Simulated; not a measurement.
# Sr3Pt: one candidate of a structure search

Method: DFT PBE, scalar-relativistic, plane waves, PAW.

**1. The starting structure**

Symmetry: Pm-3m, No. 221, cubic system. Conventional cell: a = 4.479 Å, b = 4.479 Å, c = 4.479 Å, α = 90.00°, β = 90.00°, γ = 90.00°. Sr (site symmetry 4/mmm) is surrounded by 8 Sr at 3.17 Å and 4 Pt at 3.17 Å. Pt (site symmetry m-3m) has 12 Sr at 3.17 Å as nearest neighbours.

Structure file:

```cif
data_structure
_symmetry_space_group_name_H-M 'Pm-3m'
_symmetry_Int_Tables_number 221
_cell_length_a 4.4788
_cell_length_b 4.4788
_cell_length_c 4.4788
_cell_angle_alpha 90.000
_cell_angle_beta 90.000
_cell_angle_gamma 90.000
_cell_volume 89.84
loop_
_atom_site_label
_atom_site_type_symbol
_atom_site_symmetry_multiplicity
_atom_site_Wyckoff_symbol
_atom_site_fract_x
_atom_site_fract_y
_atom_site_fract_z
_atom_site_occupancy
Sr1 Sr 3 c 0.00000 0.50000 0.50000 1
Pt1 Pt 1 a 0.00000 0.00000 0.00000 1
```

A structure generator made this guess: species swapped into a database cell of SnPt3 (Pm-3m, No. 221), with Pt on the Sn sites and Sr on the Pt sites. Lengths come from tabulated atomic sizes and are only a guess.

**2. The guess as it stands, on a coarse mesh**

The input, input.yaml:

```yaml
crystal:
  lattice:
    - [4.47880075, 0.0, 0.0]
    - [0.0, 4.47880075, 0.0]
    - [0.0, 0.0, 4.47880075]
  atoms:
    - { symbol: Sr, position: [0.0, 0.5, 0.5] }
    - { symbol: Sr, position: [0.5, 0.0, 0.5] }
    - { symbol: Sr, position: [0.5, 0.5, 0.0] }
    - { symbol: Pt, position: [0.0, 0.0, 0.0] }
basis:
  ecutwfc: 420
kpoints:
  mp_grid: { grid: [4, 4, 4] }
hamiltonian:
  xc: pbe
scf:
  occupations: { method: gaussian, width: 0.1 }
  lower_state_search: "off"
output:
  forces: true
  stress: true
  eigenvalues: true
```

Run with:

```
$ dft run input.yaml --threads 1 --pin off --max-ram 2048MiB --backend cpu --events-out ev --progress --plain --runs-dir out
```

**Question.** How long does this run take on 1 thread of Intel Xeon Platinum 8259CL at 2.50GHz (Skylake/Cascade Lake), shared host, and how much memory does it need?

About 2.5 s, with a peak of 0.44 GiB.
